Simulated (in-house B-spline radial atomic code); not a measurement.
# No⁵⁺: a fraction of an electron moved 4f → 5f

How does the TPSSh energy of No⁵⁺ change when part of an electron is moved 4f → 5f?

Method: scalar-relativistic (spin-free one-electron X2C) TPSSh, spin-polarised, spherical fractional occupations, Fermi nucleus, basis-set limit. Code: in-house B-spline radial atomic code version 1.

## (1) The atom as given

| Quantity | Value |
| --- | --- |
| element | nobelium (Z = 102) |
| charge | +5 |
| electrons | 97 |
| configuration | [Rn] 5f11 |
| Hamiltonian | scalar-relativistic (X2C) |
| nucleus | Fermi, rms radius 5.899 fm |

Outer shells as boxes (Hund's rule):

[Rn] 5f11
```
[Rn] core
5f [↑↓][↑↓][↑↓][↑↓][↑ ][↑ ][↑ ]
```

Where spins are not typed, each open shell is filled with up spins first.

## (2) The start, at fraction 0

The run's settings:

```ini
Z = 102
electrons = 97.0
configuration = [Rn] 5f11
hamiltonian = x2c
method = tpssh
spin_polarised = True
nucleus = fermi
rms_radius = 5.8989240695087215
mass_number = 259
atomic_mass = 259.100998364
speed_of_light = 137.035999084
```

Main fields of the result record, rounded:

```text
status: converged
scf [iteration, energy, orbital gradient]:
  - [1, -36592.7224594, 0.174]
  - [2, -36592.7310427, 0.00254]
  - [3, -36592.7310843, 0.000866]
  - [4, -36592.731086, 0.000406]
  - [5, -36592.7310863, 4.72e-05]
  - [6, -36592.7310863, 2.28e-05]
  - [7, -36592.7310863, 7.33e-06]
  - [8, -36592.7310863, 2.42e-06]
  - [9, -36592.7310863, 9.98e-07]
energy [hartree]: {"total": -36592.7310863, "kinetic": 47866.1821982, "nuclear": -97134.8991314, "coulomb": 13265.3702273, "exact_exchange": -57.9659859736, "xc": -531.418394459}
orbitals [hartree, bohr; first row names the columns]:
  - ["name", "occ", "eps", "<r>", "<r^2>", "<1/r>", "r_max"]
  - ["1s up", 1.0, -5489.6684, 0.010606, 0.00016653, 179.61, 0.0055037]
  - ["1s down", 1.0, -5489.6684, 0.010606, 0.00016653, 179.61, 0.0055037]
  - ["2s up", 1.0, -1071.5498, 0.047533, 0.0027569, 43.822, 0.040571]
  - ["2s down", 1.0, -1071.5495, 0.047533, 0.0027569, 43.822, 0.040571]
  - ["2p up", 3.0, -863.75415, 0.045874, 0.0026046, 28.616, 0.035047]
  - ["2p down", 3.0, -863.75366, 0.045874, 0.0026046, 28.616, 0.035047]
  - ["3s up", 1.0, -281.47633, 0.12523, 0.018131, 15.101, 0.11671]
  - ["3s down", 1.0, -281.45699, 0.12523, 0.01813, 15.102, 0.1167]
  - ["3p up", 3.0, -224.80467, 0.13128, 0.020138, 11.159, 0.12122]
  - ["3p down", 3.0, -224.78254, 0.13127, 0.020136, 11.16, 0.12122]
  - ["3d up", 5.0, -179.0025, 0.12152, 0.017259, 9.8552, 0.10025]
  - ["3d down", 5.0, -178.98301, 0.12151, 0.017257, 9.8558, 0.10024]
  - ["4s up", 1.0, -77.893147, 0.27, 0.082481, 6.294, 0.25908]
  - ["4s down", 1.0, -77.881088, 0.27002, 0.082493, 6.2927, 0.2591]
  - ["4p up", 3.0, -59.315756, 0.29373, 0.098155, 4.9576, 0.28017]
  - ["4p down", 3.0, -59.306591, 0.29374, 0.098154, 4.957, 0.28019]
  - ["4d up", 5.0, -42.043459, 0.30553, 0.10739, 4.3589, 0.2843]
  - ["4d down", 5.0, -42.032209, 0.30551, 0.10737, 4.3587, 0.28433]
  - ["5s up", 1.0, -20.056638, 0.54717, 0.33486, 2.7988, 0.52564]
  - ["5s down", 1.0, -19.997416, 0.54655, 0.33411, 2.8038, 0.52528]
  - ["5p up", 3.0, -14.031276, 0.61756, 0.4281, 2.2596, 0.5862]
  - ["5p down", 3.0, -13.953174, 0.61675, 0.42704, 2.2638, 0.58559]
  - ["4f up", 7.0, -25.476371, 0.29473, 0.10071, 3.9942, 0.24232]
  - ["4f down", 7.0, -25.453846, 0.29473, 0.10069, 3.9939, 0.2424]
  - ["5d up", 5.0, -8.0808054, 0.71245, 0.57577, 1.8781, 0.65446]
  - ["5d down", 5.0, -7.9830685, 0.71179, 0.57495, 1.8811, 0.65344]
  - ["6s up", 1.0, -4.7669787, 1.1664, 1.5155, 1.1865, 1.0832]
  - ["6s down", 1.0, -4.6989031, 1.1721, 1.5304, 1.1784, 1.086]
  - ["6p up", 3.0, -3.2149004, 1.4105, 2.2203, 0.92614, 1.2865]
  - ["6p down", 3.0, -3.1689308, 1.4202, 2.2507, 0.91761, 1.2921]
  - ["5f up", 7.0, -2.7344348, 0.9433, 1.0496, 1.3845, 0.7699]
  - ["5f down", 4.0, -2.6113102, 0.95237, 1.0735, 1.3751, 0.77039]
sum_r [bohr^k]: {"-1": 1017.172, "1": 45.28953, "2": 40.67651}
```

Wall time 0.58 s (1 thread, shared host).

Meta-GGA runs start from a PBE run whose iterations are not counted.

## (3) 0.125 electron moved 4f → 5f

Settings: those of step 2 with these lines changed.

```diff
@@ -2,3 +2,3 @@
 electrons = 97.0
-configuration = [Rn] 5f11
+configuration = [Xe] 4f13.875 5d10 5f11.125 6s2 6p6
 hamiltonian = x2c
```

Main fields:

```text
status: converged
scf [iteration, energy, orbital gradient]:
  - [1, -36589.8616617, 0.174]
  - [2, -36589.8702443, 0.00256]
  - [3, -36589.870287, 0.000869]
  - [4, -36589.8702888, 0.000407]
  - [5, -36589.870289, 4.91e-05]
  - [6, -36589.8702891, 2.29e-05]
  - [7, -36589.8702891, 7.66e-06]
  - [8, -36589.8702891, 2.44e-06]
  - [9, -36589.8702891, 9.84e-07]
energy [hartree]: {"total": -36589.8702891, "kinetic": 47863.785688, "nuclear": -97121.5964845, "coulomb": 13257.1046118, "exact_exchange": -57.9249908724, "xc": -531.239113497}
orbitals [hartree, bohr; first row names the columns]:
  - ["name", "occ", "eps", "<r>"]
  - ["1s up", 1.0, -5489.8016, 0.010606]
  - ["1s down", 1.0, -5489.8016, 0.010606]
  - ["2s up", 1.0, -1071.6916, 0.047533]
  - ["2s down", 1.0, -1071.6911, 0.047533]
  - ["2p up", 3.0, -863.8956, 0.045875]
  - ["2p down", 3.0, -863.89492, 0.045874]
  - ["3s up", 1.0, -281.62997, 0.12523]
  - ["3s down", 1.0, -281.60535, 0.12523]
  - ["3p up", 3.0, -224.95803, 0.13128]
  - ["3p down", 3.0, -224.9296, 0.13127]
  - ["3d up", 5.0, -179.1556, 0.12152]
  - ["3d down", 5.0, -179.13052, 0.12151]
  - ["4s up", 1.0, -78.015399, 0.26992]
  - ["4s down", 1.0, -77.993226, 0.26995]
  - ["4p up", 3.0, -59.428848, 0.29361]
  - ["4p down", 3.0, -59.410095, 0.29363]
  - ["4d up", 5.0, -42.152357, 0.30535]
  - ["4d down", 5.0, -42.131227, 0.30534]
  - ["5s up", 1.0, -20.096854, 0.54668]
  - ["5s down", 1.0, -20.036775, 0.54612]
  - ["5p up", 3.0, -14.060809, 0.61689]
  - ["5p down", 3.0, -13.983675, 0.61617]
  - ["4f up", 7.0, -25.592527, 0.29442]
  - ["4f down", 6.875, -25.555108, 0.29445]
  - ["5d up", 5.0, -8.1010049, 0.71138]
  - ["5d down", 5.0, -8.0057525, 0.71083]
  - ["5f up", 7.0, -2.7439705, 0.94047]
  - ["5f down", 4.125, -2.6249001, 0.9493]
  - ["6s up", 1.0, -4.7700648, 1.1655]
  - ["6s down", 1.0, -4.7045458, 1.1711]
  - ["6p up", 3.0, -3.2163955, 1.4095]
  - ["6p down", 3.0, -3.1722991, 1.4188]
sum_r [bohr^k]: {"-1": 1017.042, "1": 45.30879, "2": 40.67061}
energy_minus_base [hartree]: 2.86079721
```

Wall time 0.44 s (1 thread, shared host).

energy_minus_base is the energy less that of the reference run.

## (4) 0.25 electron moved 4f → 5f

Settings: those of step 3 with these lines changed.

```diff
@@ -2,3 +2,3 @@
 electrons = 97.0
-configuration = [Xe] 4f13.875 5d10 5f11.125 6s2 6p6
+configuration = [Xe] 4f13.75 5d10 5f11.25 6s2 6p6
 hamiltonian = x2c
```

Main fields:

```text
status: converged
scf [iteration, energy, orbital gradient]:
  - [1, -36586.9899079, 0.174]
  - [2, -36586.9984908, 0.00258]
  - [3, -36586.9985345, 0.000872]
  - [4, -36586.9985363, 0.000408]
  - [5, -36586.9985366, 5.09e-05]
  - [6, -36586.9985366, 2.29e-05]
  - [7, -36586.9985366, 7.98e-06]
  - [8, -36586.9985366, 2.45e-06]
  - [9, -36586.9985366, 9.69e-07]
energy [hartree]: {"total": -36586.9985366, "kinetic": 47861.3784587, "nuclear": -97108.2859707, "coulomb": 13248.8548915, "exact_exchange": -57.8849974738, "xc": -531.060918686}
orbitals [hartree, bohr; first row names the columns]:
  - ["name", "occ", "eps", "<r>"]
  - ["1s up", 1.0, -5489.9349, 0.010606]
  - ["1s down", 1.0, -5489.9349, 0.010606]
  - ["2s up", 1.0, -1071.8335, 0.047534]
  - ["2s down", 1.0, -1071.8328, 0.047534]
  - ["2p up", 3.0, -864.03714, 0.045875]
  - ["2p down", 3.0, -864.03626, 0.045875]
  - ["3s up", 1.0, -281.78369, 0.12523]
  - ["3s down", 1.0, -281.75376, 0.12523]
  - ["3p up", 3.0, -225.11146, 0.13128]
  - ["3p down", 3.0, -225.07672, 0.13127]
  - ["3d up", 5.0, -179.30878, 0.12152]
  - ["3d down", 5.0, -179.2781, 0.1215]
  - ["4s up", 1.0, -78.137556, 0.26984]
  - ["4s down", 1.0, -78.105233, 0.26987]
  - ["4p up", 3.0, -59.541828, 0.29349]
  - ["4p down", 3.0, -59.513453, 0.29351]
  - ["4d up", 5.0, -42.261154, 0.30516]
  - ["4d down", 5.0, -42.230113, 0.30517]
  - ["5s up", 1.0, -20.136894, 0.54619]
  - ["5s down", 1.0, -20.07599, 0.5457]
  - ["5p up", 3.0, -14.090193, 0.61622]
  - ["5p down", 3.0, -14.014049, 0.61559]
  - ["4f up", 7.0, -25.708656, 0.29411]
  - ["4f down", 6.75, -25.656291, 0.29417]
  - ["5d up", 5.0, -8.1211016, 0.71032]
  - ["5d down", 5.0, -8.0283399, 0.70988]
  - ["5f up", 7.0, -2.7534889, 0.93767]
  - ["5f down", 4.25, -2.6384704, 0.94626]
  - ["6s up", 1.0, -4.7731053, 1.1647]
  - ["6s down", 1.0, -4.7101224, 1.17]
  - ["6p up", 3.0, -3.2178674, 1.4085]
  - ["6p down", 3.0, -3.1756228, 1.4175]
sum_r [bohr^k]: {"-1": 1016.913, "1": 45.32788, "2": 40.66447}
energy_minus_base [hartree]: 5.7325497
```

Wall time 0.53 s (1 thread, shared host).

## (5) 0.375 electron moved 4f → 5f

Settings: those of step 4 with these lines changed.

```diff
@@ -2,3 +2,3 @@
 electrons = 97.0
-configuration = [Xe] 4f13.75 5d10 5f11.25 6s2 6p6
+configuration = [Xe] 4f13.625 5d10 5f11.375 6s2 6p6
 hamiltonian = x2c
```

Main fields:

```text
status: converged
scf [iteration, energy, orbital gradient]:
  - [1, -36584.1072055, 0.174]
  - [2, -36584.1157896, 0.0026]
  - [3, -36584.1158341, 0.000876]
  - [4, -36584.115836, 0.000408]
  - [5, -36584.1158362, 5.26e-05]
  - [6, -36584.1158362, 2.28e-05]
  - [7, -36584.1158363, 8.32e-06]
  - [8, -36584.1158363, 2.47e-06]
  - [9, -36584.1158363, 9.52e-07]
energy [hartree]: {"total": -36584.1158363, "kinetic": 47858.9605205, "nuclear": -97094.9674858, "coulomb": 13240.6209521, "exact_exchange": -57.8460099196, "xc": -530.883813162}
orbitals [hartree, bohr; first row names the columns]:
  - ["name", "occ", "eps", "<r>"]
  - ["1s up", 1.0, -5490.0683, 0.010606]
  - ["1s down", 1.0, -5490.0683, 0.010606]
  - ["2s up", 1.0, -1071.9754, 0.047534]
  - ["2s down", 1.0, -1071.9746, 0.047534]
  - ["2p up", 3.0, -864.17876, 0.045875]
  - ["2p down", 3.0, -864.1777, 0.045875]
  - ["3s up", 1.0, -281.93748, 0.12523]
  - ["3s down", 1.0, -281.90224, 0.12522]
  - ["3p up", 3.0, -225.26496, 0.13128]
  - ["3p down", 3.0, -225.22389, 0.13126]
  - ["3d up", 5.0, -179.46203, 0.12152]
  - ["3d down", 5.0, -179.42573, 0.1215]
  - ["4s up", 1.0, -78.259619, 0.26977]
  - ["4s down", 1.0, -78.217108, 0.2698]
  - ["4p up", 3.0, -59.654696, 0.29337]
  - ["4p down", 3.0, -59.616667, 0.2934]
  - ["4d up", 5.0, -42.36985, 0.30497]
  - ["4d down", 5.0, -42.328867, 0.30499]
  - ["5s up", 1.0, -20.176761, 0.54569]
  - ["5s down", 1.0, -20.115063, 0.54527]
  - ["5p up", 3.0, -14.11943, 0.61556]
  - ["5p down", 3.0, -14.044299, 0.61501]
  - ["4f up", 7.0, -25.824758, 0.2938]
  - ["4f down", 6.625, -25.757395, 0.29389]
  - ["5d up", 5.0, -8.141097, 0.70927]
  - ["5d down", 5.0, -8.0508318, 0.70892]
  - ["5f up", 7.0, -2.7629906, 0.9349]
  - ["5f down", 4.375, -2.6520216, 0.94325]
  - ["6s up", 1.0, -4.7761014, 1.1638]
  - ["6s down", 1.0, -4.7156341, 1.169]
  - ["6p up", 3.0, -3.2193166, 1.4075]
  - ["6p down", 3.0, -3.1789026, 1.4162]
sum_r [bohr^k]: {"-1": 1016.783, "1": 45.34681, "2": 40.6581}
energy_minus_base [hartree]: 8.61525002
```

Wall time 0.46 s (1 thread, shared host).

## (6) 0.5 electron moved 4f → 5f

Settings: those of step 5 with these lines changed.

```diff
@@ -2,3 +2,3 @@
 electrons = 97.0
-configuration = [Xe] 4f13.625 5d10 5f11.375 6s2 6p6
+configuration = [Xe] 4f13.5 5d10 5f11.5 6s2 6p6
 hamiltonian = x2c
```

Main fields:

```text
status: converged
scf [iteration, energy, orbital gradient]:
  - [1, -36581.2135618, 0.174]
  - [2, -36581.222148, 0.00262]
  - [3, -36581.2221932, 0.00088]
  - [4, -36581.2221952, 0.000409]
  - [5, -36581.2221955, 5.41e-05]
  - [6, -36581.2221955, 2.27e-05]
  - [7, -36581.2221955, 8.67e-06]
  - [8, -36581.2221955, 2.48e-06]
  - [9, -36581.2221955, 9.34e-07]
energy [hartree]: {"total": -36581.2221955, "kinetic": 47856.5318835, "nuclear": -97081.6409287, "coulomb": 13232.4026821, "exact_exchange": -57.8080323323, "xc": -530.707800112}
orbitals [hartree, bohr; first row names the columns]:
  - ["name", "occ", "eps", "<r>"]
  - ["1s up", 1.0, -5490.2018, 0.010606]
  - ["1s down", 1.0, -5490.2018, 0.010606]
  - ["2s up", 1.0, -1072.1175, 0.047534]
  - ["2s down", 1.0, -1072.1165, 0.047534]
  - ["2p up", 3.0, -864.32048, 0.045875]
  - ["2p down", 3.0, -864.31922, 0.045875]
  - ["3s up", 1.0, -282.09136, 0.12523]
  - ["3s down", 1.0, -282.05078, 0.12522]
  - ["3p up", 3.0, -225.41854, 0.13128]
  - ["3p down", 3.0, -225.37111, 0.13126]
  - ["3d up", 5.0, -179.61536, 0.12152]
  - ["3d down", 5.0, -179.57342, 0.1215]
  - ["4s up", 1.0, -78.38159, 0.26969]
  - ["4s down", 1.0, -78.328853, 0.26973]
  - ["4p up", 3.0, -59.767453, 0.29325]
  - ["4p down", 3.0, -59.719738, 0.29329]
  - ["4d up", 5.0, -42.478447, 0.30478]
  - ["4d down", 5.0, -42.427491, 0.30482]
  - ["5s up", 1.0, -20.216456, 0.54521]
  - ["5s down", 1.0, -20.153997, 0.54485]
  - ["5p up", 3.0, -14.14852, 0.6149]
  - ["5p down", 3.0, -14.074425, 0.61443]
  - ["4f up", 7.0, -25.940835, 0.29349]
  - ["4f down", 6.5, -25.858422, 0.29362]
  - ["5d up", 5.0, -8.1609924, 0.70822]
  - ["5d down", 5.0, -8.0732292, 0.70798]
  - ["5f up", 7.0, -2.7724762, 0.93216]
  - ["5f down", 4.5, -2.665554, 0.94028]
  - ["6s up", 1.0, -4.7790538, 1.1629]
  - ["6s down", 1.0, -4.7210819, 1.168]
  - ["6p up", 3.0, -3.2207438, 1.4066]
  - ["6p down", 3.0, -3.1821397, 1.415]
sum_r [bohr^k]: {"-1": 1016.653, "1": 45.36558, "2": 40.65151}
energy_minus_base [hartree]: 11.5088908
```

It took 0.46 s on 1 thread, shared host.

[end of part 1 of 2]
